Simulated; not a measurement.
# Ti4C: what a guessed cell relaxes into

Where does this trial cell of Ti4C go when cell and atoms are let free?

Program: an electronic-structure code. Level of theory: DFT PBE, scalar-relativistic, plane waves, PAW. These are calculated values, not measurements.

## 1. The system as given

The structure is cubic, space group Pm-3m (No. 221). The conventional cell has a = 4.025 Å, b = 4.025 Å, c = 4.025 Å, α = 90.00°, β = 90.00°, γ = 90.00°. Around Ti (site symmetry m-3m) lie 6 Ti at 2.01 Å. Ti (site symmetry 4/mmm) is surrounded by 10 Ti at 2.01 to 2.85 Å and 4 C at 2.85 Å. C (site symmetry m-3m) is surrounded by 12 Ti at 2.85 Å.

As a file:

```
CELL_PARAMETERS angstrom
4.02549 0.00000 0.00000
0.00000 4.02549 0.00000
0.00000 0.00000 4.02549
ATOMIC_POSITIONS crystal
Ti 0.50000 0.50000 0.50000
Ti 0.00000 0.50000 0.50000
Ti 0.50000 0.00000 0.50000
Ti 0.50000 0.50000 0.00000
C 0.00000 0.00000 0.00000
```

A structure generator made this guess: species swapped into a database cell of Mn4N (Pm-3m, No. 221). The dimensions are guesses.

## 2. The guess as it stands, on a coarse mesh

input.yaml

```yaml
crystal:
  lattice:
    - [4.02549092, 0.0, 0.0]
    - [0.0, 4.02549092, 0.0]
    - [0.0, 0.0, 4.02549092]
  atoms:
    - { symbol: Ti, position: [0.5, 0.5, 0.5] }
    - { symbol: Ti, position: [0.0, 0.5, 0.5] }
    - { symbol: Ti, position: [0.5, 0.0, 0.5] }
    - { symbol: Ti, position: [0.5, 0.5, 0.0] }
    - { symbol: C, position: [0.0, 0.0, 0.0] }
basis:
  ecutwfc: 420
kpoints:
  mp_grid: { grid: [4, 4, 4] }
hamiltonian:
  xc: pbe
scf:
  occupations: { method: gaussian, width: 0.1 }
  lower_state_search: "off"
output:
  forces: true
  stress: true
  eigenvalues: true
```

On the command line:

```sh
$ dft run input.yaml --threads 1 --pin off --max-ram 2048MiB --backend cpu --events-out ev --progress --plain --runs-dir out
```

What it wrote (excerpt; [...] marks lines left out):

```text
[...]
SCF converged after 8 iterations
Free energy (F): -10237.718560 eV
[...]
E sigma→0 (E₀):  -10237.708051 eV
Entropy (-TS):   -0.021018 eV (-4.204 meV/atom)
Fermi energy:    15.342792 eV
[...]
--- Forces (eV/Å), atoms counted from 1 ---
  atom   1  Ti     0.00000000     0.00000000     0.00000000
  atom   2  Ti     0.00000000    -0.00000000    -0.00000000
  atom   3  Ti     0.00000000    -0.00000000     0.00000000
  atom   4  Ti    -0.00000000    -0.00000000    -0.00000000
  atom   5  C     -0.00000000    -0.00000000    -0.00000000
[...]
--- Stress (GPa, compression-positive) ---
       31.161985       0.000000       0.000000
       -0.000000      31.161985       0.000000
        0.000000       0.000000      31.161985
  P = ⅓ Tr σ = 31.1620 GPa (311.620 kbar)
--- Band table (eV; the first three rows and the last of 10) ---
[...]
```

Wall time 1.6 s (1 thread of Arm Neoverse V1, shared host); peak memory 0.3 GiB.

From the probe: pressure 31.2 GPa, largest force 0.00 eV/Å, gap on this mesh none (metal). A guess like this is first relaxed loosely on the coarse mesh.

[end of part 1 of 3]
